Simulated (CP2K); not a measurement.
# GaBr (SMILES [Ga][Br]) at B3LYP/6-31G(d) (spherical functions)

What is the energy change on altering one bond length of GaBr at B3LYP/6-31G* (spherical functions)? 

Program for the calculation: CP2K 2026.2.

6 further runs of the same task are left out: 3 that didn't finish, 3 set aside as unsound or not needed.

## Step 1: The molecule

GaBr has 2 atoms, charge 0, and is taken as a singlet. As SMILES, `[Ga][Br]`. The coordinates come from a PBE0-D4/def2-TZVP relaxation.

Bond lengths: Ga1–Br2 2.374 Å.

## Step 2: The energy at B3LYP/6-31G(d) (spherical functions)

File gas.inp:

```
&GLOBAL
  PROJECT gas
  RUN_TYPE ENERGY
  PRINT_LEVEL MEDIUM
&END

&FORCE_EVAL
  METHOD QUICKSTEP
  &DFT
    BASIS_SET_FILE_NAME ./6_31gs.basis
    POTENTIAL_FILE_NAME POTENTIAL
    &QS
      METHOD GAPW
      EPS_DEFAULT 1.0E-10
    &END
    &MGRID
      CUTOFF 280
      REL_CUTOFF 50
      NGRIDS 4
    &END
    &POISSON
      PERIODIC NONE
      POISSON_SOLVER MULTIPOLE
    &END
    &SCF
      SCF_GUESS ATOMIC
      EPS_SCF 1.0E-07
      MAX_SCF 80
      ADDED_MOS 5
      &DIAGONALIZATION
        ALGORITHM STANDARD
      &END
      &MIXING
        METHOD DIRECT_P_MIXING
        ALPHA 0.4
      &END
    &END
    &XC
      &XC_FUNCTIONAL
        &HYB_GGA_XC_B3LYP
        &END
      &END
      &HF
        FRACTION 0.2
        &SCREENING
          EPS_SCHWARZ 1.0E-10
        &END
        &MEMORY
          MAX_MEMORY 1050
        &END
      &END
    &END
    &PRINT
      &MOMENTS
        PERIODIC F
        REFERENCE COM
        MAX_MOMENT 1
      &END
      &MO ON
        ENERGIES T
        OCCUPATION_NUMBERS T
        NDIGITS 6
        &EACH
          QS_SCF 0
        &END
        ADD_LAST NUMERIC
      &END
      &LOWDIN ON
      &END
      &HIRSHFELD OFF
      &END
      &MO_MOLDEN ON
        NDIGITS 8
      &END
    &END
  &END
  &SUBSYS
    &CELL
      ABC 7 7 9.4
      PERIODIC NONE
    &END
    &COORD
      UNIT bohr
      Ga     0.0000000     0.0000000     0.0261349
      Br     0.0000000     0.0000000     4.5128928
    &END
    &TOPOLOGY
      &CENTER_COORDINATES
      &END
    &END
    &KIND Ga
      BASIS_SET 6-31Gs
      POTENTIAL ALL
      LEBEDEV_GRID 194
      RADIAL_GRID 100
    &END
    &KIND Br
      BASIS_SET 6-31Gs
      POTENTIAL ALL
      LEBEDEV_GRID 194
      RADIAL_GRID 100
    &END
  &END
&END
```

The run is started by

```bash
$ OMP_NUM_THREADS=1 cp2k.psmp gas.inp > gas.out
```

What it wrote, cut to the lines that bear on the results:

```text
CP2K| version string:                                       CP2K version 2026.2
[...]
 GLOBAL| Method name                                                        CP2K
[...]
 GLOBAL| Run type                                                         ENERGY
[...]
 DFT| Spin restricted Kohn-Sham (RKS) calculation                            RKS
 DFT| Multiplicity                                                             1
[...]
 DFT| Charge                                                                   0
[...]
 FUNCTIONAL| HYB_GGA_XC_B3LYP:
[...]
 QS| Method:                                                                GAPW
[...]
 QS| Density cutoff [a.u.]:                                                140.0
[...]
 QS| Relative density cutoff [a.u.]:                                        25.0
[...]
                             - Atoms:                                          2
[...]
                             - Spherical basis functions:                     64
[...]
 Number of electrons:                                                         66
[...]
     1 P_Mix/Diag. 0.40E+00    6.8     0.40869228     -4498.5883309206 -4.50E+03
[...]
    14 DIIS/Diag.  0.13E-06    0.8     0.00000008     -4498.5736839713  9.09E-13
  *** SCF run converged in    14 steps ***
[...]
  Overlap energy of the core charge distribution:               0.00000003542147
  Self energy of the core charge distribution:              -1244.38345391681150
  Core Hamiltonian energy:                                  -3561.67224861266050
  Hartree energy:                                             124.86958804305753
  Exchange-correlation energy:                                -18.43436452742267
  Hartree-Fock Exchange energy:                               -32.59052280755174
[...]
                     Mulliken Population Analysis
 #  Atom  Element  Kind  Atomic population                           Net charge
       1     Ga       1         30.780148                              0.219852
       2     Br       2         35.219852                             -0.219852
 # Total charge                             66.000000                 -0.000000
[...]
  Dipole moment [Debye]
    X=  0.4196076E-08 Y=  0.4196052E-08 Z= -0.2403754E+01  Total=      2.4037543
 ENERGY| Total FORCE_EVAL ( QS ) energy [hartree]          -4498.573683971324499
[...]
```

Wall time 17 s (1 thread of Arm Neoverse V2, shared host); peak memory 0.36 GiB.

## Step 3: The distorted shape

File qs.inp:

```
&GLOBAL
  PROJECT_NAME qs
  RUN_TYPE ENERGY
  PRINT_LEVEL MEDIUM
&END GLOBAL
&FORCE_EVAL
  METHOD Quickstep
  &DFT
    BASIS_SET_FILE_NAME ./6_31gs.basis
    POTENTIAL_FILE_NAME POTENTIAL
    CHARGE 0
    MULTIPLICITY 1
    # Quickstep
    &QS
      METHOD GAPW
      EPS_DEFAULT 1.0E-10
    &END QS
    &MGRID
      CUTOFF 280
      REL_CUTOFF 50
      NGRIDS 4
    &END MGRID
    &POISSON
      PERIODIC NONE
      POISSON_SOLVER MULTIPOLE
    &END POISSON
    &SCF
      SCF_GUESS ATOMIC
      EPS_SCF 1.0E-06
      MAX_SCF 40
      &OT ON
        MINIMIZER DIIS
        PRECONDITIONER FULL_ALL
      &END OT
      &OUTER_SCF
        EPS_SCF 1.0E-06
        MAX_SCF 8
      &END OUTER_SCF
    &END SCF
    &XC
      &XC_FUNCTIONAL
        &HYB_GGA_XC_B3LYP
        &END HYB_GGA_XC_B3LYP
      &END XC_FUNCTIONAL
      # exact exchange
      &HF
        FRACTION 0.2
        &SCREENING
          EPS_SCHWARZ 1.0E-10
          SCREEN_ON_INITIAL_P F
        &END SCREENING
        &INTERACTION_POTENTIAL
          POTENTIAL_TYPE COULOMB
        &END INTERACTION_POTENTIAL
        &MEMORY
          MAX_MEMORY 1050
        &END MEMORY
      &END HF
    &END XC
    &PRINT
      &MOMENTS
        PERIODIC F
        REFERENCE COM
        MAX_MOMENT 1
      &END MOMENTS
      &MO_CUBES
        NLUMO 3
        NHOMO -1
        WRITE_CUBE F
      &END MO_CUBES
      &LOWDIN ON
      &END LOWDIN
      &HIRSHFELD OFF
      &END HIRSHFELD
    &END PRINT
  &END DFT
  # atoms, cell and kinds
  &SUBSYS
    &CELL
      ABC [angstrom] 7 7 9.7
      PERIODIC NONE
    &END CELL
    &COORD
      SCALED T
      Ga   0.50000000   0.50000000   0.35925773
      Br   0.50000000   0.50000000   0.64074227
    &END COORD
    &KIND Ga
      BASIS_SET 6-31Gs
      POTENTIAL ALL
      LEBEDEV_GRID 194
      RADIAL_GRID 100
    &END KIND
    &KIND Br
      BASIS_SET 6-31Gs
      POTENTIAL ALL
      LEBEDEV_GRID 194
      RADIAL_GRID 100
    &END KIND
  &END SUBSYS
&END FORCE_EVAL
```

The run is started by

```bash
$ OMP_NUM_THREADS=1 cp2k.psmp -i qs.inp > qs.out 2>&1
```

What it wrote, cut to the lines that bear on the results:

```text
CP2K| version string:                                       CP2K version 2026.2
[...]
 GLOBAL| Method name                                                        CP2K
[...]
 GLOBAL| Run type                                                         ENERGY
[...]
 DFT| Spin restricted Kohn-Sham (RKS) calculation                            RKS
 DFT| Multiplicity                                                             1
[...]
 DFT| Charge                                                                   0
[...]
 FUNCTIONAL| HYB_GGA_XC_B3LYP:
[...]
 QS| Method:                                                                GAPW
[...]
 QS| Density cutoff [a.u.]:                                                140.0
[...]
 QS| Relative density cutoff [a.u.]:                                        25.0
[...]
                             - Atoms:                                          2
[...]
                             - Spherical basis functions:                     64
[...]
 Number of electrons:                                                         66
[...]
     1 OT DIIS     0.15E+00    6.7     0.76924982     -4356.5334316142 -4.36E+03
[...]
    13 OT DIIS     0.15E+00    0.8     0.00000055     -4498.5622486371 -3.68E-09
  *** SCF run converged in    13 steps ***
[...]
  Overlap energy of the core charge distribution:               0.00000000003581
  Self energy of the core charge distribution:              -1244.38345391681150
  Core Hamiltonian energy:                                  -3561.74627104641877
  Hartree energy:                                             124.96332000485266
  Exchange-correlation energy:                                -18.40463957177075
  Hartree-Fock Exchange energy:                               -32.58151968570015
[...]
                     Mulliken Population Analysis
 #  Atom  Element  Kind  Atomic population                           Net charge
       1     Ga       1         30.590346                              0.409654
       2     Br       2         35.409654                             -0.409654
 # Total charge                             66.000000                 -0.000000
[...]
  Dipole moment [Debye]
    X= -0.8842620E-05 Y= -0.1716379E-04 Z= -0.4847203E+01  Total=      4.8472028
[...]
 HOMO - LUMO gap [eV] :    4.427839
 ENERGY| Total FORCE_EVAL ( QS ) energy [hartree]          -4498.562248637113044
[...]
```

Wall time 49 s (1 thread of Arm Neoverse V2, shared host); peak memory 0.37 GiB.

## Step 4: What came out

Level: B3LYP/6-31G* (spherical functions).

```
                                                           quantity           value
                                          first shape: total energy  -4498.57368 Eh
                                         first shape: dipole moment          2.40 D
                                           first shape: HOMO energy        -7.03 eV
                                           first shape: LUMO energy        -1.90 eV
                                         first shape: HOMO–LUMO gap         5.13 eV
                                      distorted shape: total energy  -4498.56225 Eh
                                     distorted shape: dipole moment          4.85 D
                                       distorted shape: HOMO energy        -6.87 eV
                                       distorted shape: LUMO energy        -2.44 eV
                                     distorted shape: HOMO–LUMO gap         4.43 eV
energy change with the Ga1–Br2 bond stretched from 2.374 to 2.730 Å        0.311 eV
```

With the Ga1–Br2 bond stretched from 2.374 to 2.730 Å the energy rises by 0.31 eV (30.0 kJ/mol). The first shape isn't relaxed at this level, so the change isn't measured from a minimum.
